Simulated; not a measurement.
# LiFeAs (P4/nmm): which magnetic order lies lowest

An exercise on one series of results from a longer session: the logs are not shown, and one member is left open.

Method: DFT r²SCAN, scalar-relativistic, plane waves, PAW.

## The starting structure

The structure is tetragonal, space group P4/nmm (No. 129). Conventional cell: a = 3.685 Å, b = 3.685 Å, c = 6.588 Å, α = 90.00°, β = 90.00°, γ = 90.00°. Li (site symmetry 4mm) has 5 As at 2.66 to 2.68 Å and 4 Fe at 2.93 Å as nearest neighbours. Fe (site symmetry -4m2) is surrounded by 4 As at 2.47 Å and 4 Fe at 2.61 Å. As (site symmetry 4mm) has 4 Fe at 2.47 Å and 5 Li at 2.66 to 2.68 Å as nearest neighbours.

As a file:

```cif
data_structure
_symmetry_space_group_name_H-M 'P4/nmm:1'
_symmetry_Int_Tables_number 129
_cell_length_a 3.6849
_cell_length_b 3.6849
_cell_length_c 6.5884
_cell_angle_alpha 90.000
_cell_angle_beta 90.000
_cell_angle_gamma 90.000
_cell_volume 89.46
loop_
_atom_site_label
_atom_site_type_symbol
_atom_site_symmetry_multiplicity
_atom_site_Wyckoff_symbol
_atom_site_fract_x
_atom_site_fract_y
_atom_site_fract_z
_atom_site_occupancy
Li1 Li 2 c 0.50000 0.00000 0.65412 1
Fe1 Fe 2 a 0.00000 0.00000 0.00000 1
As1 As 2 c 0.50000 0.00000 0.24991 1
```

This cell comes from an earlier session at r²SCAN: 14.910 Å³/atom at -0.02 GPa, on a 10×10×8 mesh.

The first run:

The input, input.yaml:

```yaml
crystal:
  lattice:
    - [3.6849027398, 0.0, 0.0]
    - [0.0, 3.6849027398, 0.0]
    - [0.0, 0.0, 6.5883959264]
  atoms:
    - { symbol: Li, position: [0.5, 0.0, 0.6541238478] }
    - { symbol: Li, position: [0.0, 0.5, 0.3458761522] }
    - { symbol: Fe, position: [0.0, 0.0, 0.0], spin: 2.5 }
    - { symbol: Fe, position: [0.5, 0.5, 0.0], spin: -2.5 }
    - { symbol: As, position: [0.5, 0.0, 0.2499149656] }
    - { symbol: As, position: [0.0, 0.5, 0.7500850344] }
basis:
  ecutwfc: 500
  ecutrho_ratio: 4
kpoints:
  mp_grid: { grid: [10, 10, 8] }
hamiltonian:
  xc: r2scan
scf:
  occupations: { method: gaussian, width: 0.05 }
  lower_state_search: "off"
output:
  forces: true
  stress: true
  eigenvalues: true
  populations: true
magnetization:
  spin_polarized: true
```

On the command line:

```bash
dft run input.yaml --threads 2 --pin off --max-ram 5120MiB --backend cpu --events-out ev --progress --plain --runs-dir out
```

Steps of the session up to this table: Antiferromagnetic, in the cell as typed; Ferromagnetic, larger cell; Antiferromagnetic, propagation vector (0, 0, 1/2); No spin polarisation.

One table of the session follows, with a row left open; its other results are not shown here.

```
                                            order  above the lowest (meV/atom)  largest moment (μB)  pressure (GPa)
                                    ferromagnetic                          0.0                 2.76             0.0
          antiferromagnetic, in the cell as typed                         60.7                 2.66             0.6
antiferromagnetic, propagation vector (0, 0, 1/2)                            ?                    ?               ?
                             no spin polarisation                        284.9                 0.00            -9.3
```

**Question.** Estimate the row for antiferromagnetic, propagation vector (0, 0, 1/2).

**Answer.** above the lowest (meV/atom): 65.2; largest moment (μB): 2.64; pressure (GPa): 0.6. In the column «above the lowest (meV/atom)» it lies between antiferromagnetic, in the cell as typed (60.7) and no spin polarisation (284.9).

The first row is the run of the earlier session that started with parallel moments (-3185.6534 eV/atom). A larger cell is measured against the parallel state in that same cell where that was run, so that mesh errors cancel.

To keep in mind: Only these orders were tried, at zero temperature; the one found in experiment may not be among them. Warnings in the runs' records: stability check not made.

Wall time of the runs, where recorded: r2SCAN single point (4 runs, 6 to 12 atoms), 27 s to 5.3 min each; r2SCAN fixed-volume relaxation (6 atoms), 4.5 min. They ran on 2 threads of Arm Neoverse V2. This isn't a like-for-like benchmark. The hosts were shared with other jobs. The program was a development build.
